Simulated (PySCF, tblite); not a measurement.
**C5H10OSeSi2: geometry, infrared bands and NMR shifts**

Wanted: the infrared bands and NMR shifts of C5H10OSeSi2 (`C=C[C@@H]1[Se][SiH2]C[Si@H]1C=O`), by calculation.

Programs: tblite 0.8.0 and PySCF 2.14.0, with density-fitted response routines of our own. Each step states its level of theory. These are calculated values for one molecule in the gas phase, unless marked as measured. Atoms are numbered from 0 throughout.

## (1) The starting structure

19 atoms, charge 0, multiplicity 1; geometry from: force field or distance geometry start.

Bonds of the start (Å): C0–C1 1.35, C1–C2 1.49, C2–Se3 1.97, Se3–Si4 2.30, Si4–C5 1.85, C5–Si6 1.86, Si6–C7 1.83, C7–O8 1.23, Si6–C2 1.88, C0–H9 1.09, C0–H10 1.08, C1–H11 1.08, C2–H12 1.10, Si4–H13 1.47, Si4–H14 1.47, C5–H15 1.11, C5–H16 1.12, Si6–H17 1.48, C7–H18 1.09.

## (2) Geometry optimisation with GFN2-xTB

The job: settings as JSON, then the geometry in Å.

```
{"job": {"kind": "relax", "xc": "GFN2-xTB", "basis": "xTB"}, "charge": 0, "multiplicity": 1}
C      2.762800    -0.912600     0.480000
C      2.007700     0.105300     0.007000
C      0.839300    -0.141400    -0.879400
Se     0.257100     1.553600    -1.707400
Si    -1.077900     2.076600     0.091200
C     -1.256600     0.545100     1.121200
Si    -0.605300    -0.850400     0.083000
C     -1.909100    -1.417400    -1.075000
O     -1.672800    -2.319300    -1.872600
H      2.510900    -1.940000     0.234800
H      3.606400    -0.709900     1.115900
H      2.290300     1.113900     0.278700
H      1.108600    -0.838200    -1.685500
H     -2.393500     2.493800    -0.412200
H     -0.467100     3.162000     0.879300
H     -2.313900     0.376300     1.416200
H     -0.624100     0.649900     2.037000
H     -0.175800    -1.980400     0.933900
H     -2.896800    -0.957400    -1.053700
```

Command:

```
> OMP_NUM_THREADS=1 python probes_run.py task.json out
```

This one command runs all jobs of the session in turn.

Log:

```text
step      E/eV     max force
  0    -718.95475    2.654
  1    -719.08139    2.906
  2    -719.16477    0.664
  3    -719.18728    0.652
  4    -719.22149    0.354
  5    -719.24009    0.321
  6    -719.25198    0.201
  7    -719.25830    0.154
  8    -719.26272    0.119
  9    -719.26638    0.129
 10    -719.26905    0.098
 11    -719.27087    0.097
 12    -719.27215    0.070
 13    -719.27315    0.066
 14    -719.27412    0.065
 15    -719.27510    0.088
 16    -719.27611    0.088
 17    -719.27710    0.071
 18    -719.27799    0.073
 19    -719.27873    0.060
 20    -719.27931    0.059
 21    -719.27981    0.053
 22    -719.28034    0.051
 23    -719.28100    0.071
 24    -719.28187    0.073
 25    -719.28301    0.072
 26    -719.28447    0.090
 27    -719.28621    0.101
 28    -719.28822    0.128
 29    -719.29053    0.118
 30    -719.29312    0.122
 31    -719.29603    0.143
 32    -719.29952    0.185
 33    -719.30358    0.240
 34    -719.27927    1.575
 35    -719.30942    0.159
 36    -719.31206    0.114
 37    -719.31892    0.592
 38    -719.32228    0.144
 39    -719.32519    0.117
 40    -719.33602    0.442
 41    -719.34120    0.203
 42    -719.34706    0.315
 43    -719.35222    0.205
 44    -719.35706    0.320
 45    -719.36134    0.251
 46    -719.36507    0.262
 47    -719.36920    0.226
 48    -719.37160    0.205
 49    -719.37466    0.155
 50    -719.37827    0.199
 51    -719.38136    0.167
 52    -719.38146    0.442
 53    -719.38480    0.121
 54    -719.38607    0.078
 55    -719.38888    0.103
 56    -719.39002    0.119
 57    -719.39235    0.112
 58    -719.39348    0.098
 59    -719.39460    0.102
 60    -719.39556    0.131
 61    -719.39643    0.072
 62    -719.39692    0.197
 63    -719.39743    0.066
 64    -719.39793    0.041
 65    -719.39870    0.056
 66    -719.39918    0.056
 67    -719.39975    0.050
 68    -719.40023    0.051
 69    -719.40075    0.051
 70    -719.40132    0.052
 71    -719.40196    0.081
 72    -719.40227    0.186
 73    -719.40313    0.060
 74    -719.40372    0.052
 75    -719.40456    0.061
 76    -719.40508    0.064
 77    -719.40549    0.058
 78    -719.40577    0.047
 79    -719.40606    0.036
 80    -719.40638    0.050
 81    -719.40681    0.051
 82    -719.40715    0.040
 83    -719.40738    0.034
 84    -719.40757    0.035
 85    -719.40777    0.040
 86    -719.40796    0.042
 87    -719.40806    0.065
 88    -719.40818    0.024
 89    -719.40825    0.024
 90    -719.40832    0.025
 91    -719.40839    0.022
 92    -719.40846    0.020
 93    -719.40852    0.022
 94    -719.40858    0.020
 95    -719.40864    0.018
 96    -719.40869    0.016
 97    -719.40875    0.019
 98    -719.40881    0.019
 99    -719.40887    0.019
100    -719.40893    0.017
101    -719.40898    0.014
102    -719.40902    0.016
103    -719.40907    0.016
104    -719.40914    0.025
105    -719.40923    0.028
106    -719.40935    0.025
107    -719.40946    0.025
108    -719.40958    0.035
109    -719.40972    0.025
110    -719.40988    0.029
111    -719.41002    0.024
112    -719.41013    0.026
113    -719.41026    0.026
114    -719.41041    0.031
115    -719.41057    0.022
116    -719.41069    0.019
117    -719.41078    0.017
118    -719.41084    0.022
119    -719.41090    0.018
120    -719.41094    0.010
121    -719.41097    0.009
```

Relaxation path: (not every step is listed)

```
step  energy from step 0 (eV)  largest force (eV/Å)
   0                   0.0000                2.6538
   1                  -0.1266                2.9065
   2                  -0.2100                0.6641
   3                  -0.2325                0.6525
   4                  -0.2667                0.3536
   5                  -0.2853                0.3210
   6                  -0.2972                0.2011
   7                  -0.3035                0.1538
   8                  -0.3080                0.1186
  18                  -0.3232                0.0732
  28                  -0.3335                0.1277
  38                  -0.3675                0.1439
  48                  -0.4168                0.2051
  58                  -0.4387                0.0981
  68                  -0.4455                0.0505
  78                  -0.4510                0.0469
  88                  -0.4534                0.0244
  98                  -0.4541                0.0188
 108                  -0.4548                0.0350
 116                  -0.4559                0.0193
 117                  -0.4560                0.0171
 118                  -0.4561                0.0220
 119                  -0.4561                0.0184
 120                  -0.4562                0.0103
 121                  -0.4562                0.0091
```

Close pairs (by a distance rule), those that changed most:

```
  bond  before (Å)  after (Å)  change (Å)
Si6–C7       1.834      1.920      +0.086
Si4–C5       1.854      1.916      +0.061
C5–Si6       1.857      1.906      +0.049
C2–Si6       1.875      1.921      +0.046
C2–Se3       1.974      2.014      +0.040
 C0–C1       1.353      1.323      -0.030
C5–H16       1.118      1.088      -0.030
 C7–O8       1.227      1.203      -0.024
```

The end geometry stands in the next job.

## (3) Infrared spectrum with GFN2-xTB

The job: settings as JSON, then the geometry in Å.

```
{"job": {"kind": "ir", "xc": "GFN2-xTB", "basis": "xTB"}, "charge": 0, "multiplicity": 1}
C      3.125249    -0.656331     0.150646
C      1.946748    -0.060542     0.223005
C      0.820716    -0.325797    -0.696466
Se     0.269004     1.377835    -1.617862
Si    -1.031857     2.133387     0.097388
C     -1.410200     0.558924     1.120781
Si    -0.727273    -0.982596     0.232218
C     -1.997173    -1.482414    -1.118164
O     -2.711579    -2.447737    -1.046830
H      3.346782    -1.378660    -0.617788
H      3.911230    -0.450769     0.856556
H      1.748122     0.667503     1.000052
H      1.137559    -0.985900    -1.506460
H     -2.238568     2.716883    -0.482597
H     -0.304588     3.120088     0.900271
H     -2.481208     0.475204     1.289476
H     -0.953453     0.646915     2.104570
H     -0.389950    -2.103710     1.108921
H     -2.069365    -0.813032    -2.005178
```

Log:

```text
mode    cm-1     km/mol
  1      40.6      3.40
  2      41.3      2.35
  3      59.1      4.62
  4      64.3      0.49
  5      87.1      1.10
  6     143.9      1.19
  7     192.0      7.79
  8     219.9      1.50
  9     255.6      4.41
 10     277.6      1.42
 11     320.4      2.60
 12     361.8     13.14
 13     373.9     14.50
 14     448.3     36.74
 15     526.2      8.82
 16     530.3      5.94
 17     568.4     40.23
 18     582.8     15.17
 19     619.8    149.97
 20     647.3      5.32
 21     661.5     99.02
 22     703.5    180.57
 23     714.6    223.74
 24     740.7     31.40
 25     762.4    145.55
 26     768.8    153.86
 27     801.3    155.97
 28     883.5     18.06
 29     947.5      7.93
 30     982.9      3.90
 31    1009.3      8.93
 32    1074.9      9.53
 33    1103.3     74.42
 34    1107.9     27.39
 35    1200.5      8.75
 36    1298.2      4.74
 37    1352.7     19.83
 38    1409.1      2.53
 39    1448.1      2.38
 40    1687.9     11.38
 41    1749.0    240.03
 42    2235.5    269.47
 43    2276.3    167.32
 44    2279.2    386.60
 45    2671.9    109.41
 46    2947.3     14.49
 47    2996.4     15.39
 48    3009.5      4.78
 49    3041.8     33.30
 50    3101.3     13.30
 51    3130.0     33.19
```

The strongest bands and the atoms that carry them (share of the mass-weighted mode):

```csv
cm⁻¹,km/mol,atoms
704,180.6,"Si6 17 %, C5 16 %, C7 14 %, H15 14 %"
715,223.7,"C5 27 %, Si4 14 %, Si6 13 %"
769,153.9,"H14 33 %, H13 28 %, C5 13 %"
801,156.0,"Si6 25 %, C5 22 %, H18 13 %"
1749,240.0,"C7 58 %, O8 42 %"
2236,269.5,H14 96 %
2276,167.3,"H17 74 %, H13 23 %"
2279,386.6,"H13 74 %, H17 23 %"
```

## (4) Nuclear shieldings: PBE0/pcSseg-1

The job, as its differences from that of step 3:

```diff
@@ -1,2 +1,2 @@
-{"job": {"kind": "ir", "xc": "GFN2-xTB", "basis": "xTB"}, "charge": 0, "multiplicity": 1}
+{"job": {"kind": "nmr", "xc": "PBE0", "basis": "pcSseg-1"}, "charge": 0, "multiplicity": 1}
 C      3.125249    -0.656331     0.150646
```

With the program's defaults for keys left out, this is: GIAO PBE0/pcSseg-1 NMR shielding, non-relativistic, gas phase.

Log:

```text
coarse grid: 75960 points
cycle   1  E = -3251.0103214238  dE =  3.330e-02  |g| = 1.030e+00  |ddm| = 4.299e+00
cycle   2  E = -3250.6297411091  dE =  3.806e-01  |g| = 1.638e+00  |ddm| = 2.047e+00
cycle   3  E = -3251.1316982546  dE = -5.020e-01  |g| = 3.704e-01  |ddm| = 1.735e+00
cycle   4  E = -3251.1558053110  dE = -2.411e-02  |g| = 9.187e-02  |ddm| = 2.992e-01
cycle   5  E = -3251.1574279351  dE = -1.623e-03  |g| = 3.284e-02  |ddm| = 1.135e-01
cycle   6  E = -3251.1577255223  dE = -2.976e-04  |g| = 9.823e-03  |ddm| = 4.674e-02
cycle   7  E = -3251.1577489793  dE = -2.346e-05  |g| = 3.523e-03  |ddm| = 1.242e-02
cycle   8  E = -3251.1577515495  dE = -2.570e-06  |g| = 1.114e-03  |ddm| = 3.676e-03
final grid: 157896 points
cycle   9  E = -3251.1577274980  dE =  4.749e-07  |g| = 1.950e-03  |ddm| = 4.022e-03
cycle  10  E = -3251.1577252290  dE =  2.269e-06  |g| = 3.773e-03  |ddm| = 4.413e-03
cycle  11  E = -3251.1577283479  dE = -3.119e-06  |g| = 3.388e-04  |ddm| = 2.915e-03
cycle  12  E = -3251.1577283727  dE = -2.478e-08  |g| = 4.692e-05  |ddm| = 3.640e-04
cycle  13  E = -3251.1577283731  dE = -4.866e-10  |g| = 9.828e-06  |ddm| = 4.237e-05
converged SCF energy = -3251.1577283731

GIAO shielding tensors (ppm)
atom      isotropic    diamagn.    paramagn.     s11        s22        s33       span
  0 C       68.588     252.362    -183.775    -37.106     85.630    157.239    194.344
  1 C       41.072     257.281    -216.209    -84.563     55.481    152.298    236.861
  2 C      142.346     254.103    -111.757    129.074    134.214    163.750     34.676
  3 Se    1822.458    3001.768   -1179.310   1457.441   1530.887   2479.046   1021.606
  4 Si     368.679     879.118    -510.439    304.897    374.001    427.139    122.242
  5 C      194.747     258.357     -63.610    174.031    202.257    207.953     33.921
  6 Si     373.753     881.066    -507.313    301.538    385.586    434.136    132.598
  7 C      -60.754     255.256    -316.010   -181.526    -90.573     89.838    271.364
  8 O     -611.476     396.067   -1007.542  -1699.884   -554.985    420.442   2120.325
  9 H       26.323      31.004      -4.681     22.277     25.224     31.469      9.192
 10 H       26.527      28.824      -2.297     23.216     24.961     31.405      8.189
 11 H       26.057      32.917      -6.861     21.757     23.912     32.501     10.744
 12 H       28.230      34.309      -6.080     23.014     26.075     35.601     12.587
 13 H       26.389      28.038      -1.648     21.951     23.824     33.392     11.441
 14 H       26.443      28.189      -1.746     21.991     24.007     33.331     11.340
 15 H       31.226      30.128       1.098     25.389     27.254     41.036     15.647
 16 H       31.084      31.852      -0.768     26.278     27.122     39.854     13.576
 17 H       27.380      29.850      -2.469     23.378     24.820     33.943     10.565
 18 H       19.301      29.500     -10.199     13.314     18.294     26.294     12.981
```

Wall time 2.6 min (1 thread of Intel Xeon at 2.50GHz, shared host); peak memory 1.1 GiB.

The references, computed at this level on geometries of the same kind, shield at (ppm): ¹H TMS 31.72, ¹³C TMS 186.9, ²⁹Si TMS 349.2, ¹⁷O H2O 336.1, ⁷⁷Se Me2Se 1758. Their shielding less the atom's gives the shift. The references are single molecules in the gas phase, so shifts against H2O, NH3, PH3, H3PO4 or CFCl3 are not on the usual liquid scales and can be off by tens of ppm.

| atoms | environment | σ (ppm) | δ (ppm) |
| --- | --- | --- | --- |
| C7 | carbonyl carbon | -60.8 | 247.7 |
| C1 | alkene CH | 41.1 | 145.9 |
| C0 | terminal =CH2 carbon | 68.6 | 118.3 |
| C2 | allylic sp3 CH bonded to Se and Si | 142.3 | 44.6 |
| C5 | sp3 CH2 bonded to 2 Si | 194.7 | -7.8 |
| H18 | hydrogen on a carbonyl carbon | 19.30 | 12.42 |
| H11 | hydrogen on an alkene CH | 26.06 | 5.66 |
| H9 | hydrogen on a terminal =CH2 carbon | 26.32 | 5.39 |
| H13 | hydrogen on a silicon bonded to C, Se, in a 5-membered ring | 26.39 | 5.33 |
| H14 | hydrogen on a silicon bonded to C, Se, in a 5-membered ring | 26.44 | 5.27 |
| H10 | hydrogen on a terminal =CH2 carbon | 26.53 | 5.19 |
| H17 | hydrogen on a silicon bonded to 3 C, in a 5-membered ring | 27.38 | 4.34 |
| H12 | hydrogen on an allylic sp3 CH bonded to Se and Si | 28.23 | 3.49 |
| H16 | hydrogen on an sp3 CH2 bonded to 2 Si | 31.08 | 0.63 |
| H15 | hydrogen on an sp3 CH2 bonded to 2 Si | 31.23 | 0.49 |
| Se3 | selenium bonded to C, Si, in a 5-membered ring | 1822 | -64 |
| Si4 | silicon bonded to C, Se, 2 H, in a 5-membered ring | 368.7 | -19.5 |
| Si6 | silicon bonded to 3 C, H, in a 5-membered ring | 373.8 | -24.6 |
| O8 | carbonyl oxygen | -611.5 | 947.6 |

The run also stored atomic charges by several schemes (e):

| atoms | Mulliken | IAO | Hirshfeld | ESP fit |
| --- | --- | --- | --- | --- |
| C0 | -0.13 | -0.32 | -0.10 | -0.39 |
| C1 | -0.14 | -0.13 | -0.05 | -0.11 |
| C2 | -0.60 | -0.46 | -0.12 | -0.25 |
| Se3 | -0.29 | -0.12 | -0.04 | -0.20 |
| Si4 | 0.64 | 0.63 | 0.30 | 0.44 |
| C5 | -0.87 | -0.82 | -0.25 | -0.56 |
| Si6 | 0.86 | 0.86 | 0.35 | 0.25 |
| C7 | -0.02 | 0.01 | 0.04 | 0.45 |
| O8 | -0.33 | -0.36 | -0.21 | -0.44 |

Mayer bond orders: C0–C1 1.97, C1–C2 0.97, C2–Se3 0.99, Se3–Si4 0.94, Si4–C5 0.89, C5–Si6 0.91, Si6–C7 0.86, C7–O8 1.95, Si6–C2 0.78.

Ring of atoms C2, Se3, Si4, C5, Si6: NICS(0) -5.7, NICS(1) -2.7, NICS(1)zz -1.1 ppm (means of both faces).

## (5) Summary of results

```
                                 quantity                                                            value
strongest single infrared mode (GFN2-xTB)                                            2279 cm⁻¹, 387 km/mol
             zero-point energy (GFN2-xTB)                                                    80.7 kcal/mol
   ¹³C shifts against TMS (PBE0/pcSseg-1)                              247.7, 145.9, 118.3, 44.6, -7.8 ppm
    ¹H shifts against TMS (PBE0/pcSseg-1)  12.42, 5.66, 5.39, 5.33, 5.27, 5.19, 4.34, 3.49, 0.63, 0.49 ppm
⁷⁷Se shifts against Me2Se (PBE0/pcSseg-1)                                                          -64 ppm
  ²⁹Si shifts against TMS (PBE0/pcSseg-1)                                                 -19.5, -24.6 ppm
   ¹⁷O shifts against H2O (PBE0/pcSseg-1)                                                        947.6 ppm
```

In words: The optimisation took 121 steps and gained 0.456 eV; among the close pairs (by a distance rule), Si6–C7 changed most, from 1.834 to 1.920 Å. All 51 modes are real, so the xTB geometry is a minimum. Unscaled tight-binding wavenumbers are off by several per cent, some by more. Its intensities can rank the bands wrongly. At PBE0/pcSseg-1: The widest tensor belongs to O8: span 2120 ppm, with a paramagnetic part of -1008 ppm. Spin-orbit coupling is left out, which matters for shieldings and couplings at and beside the heavy atoms.
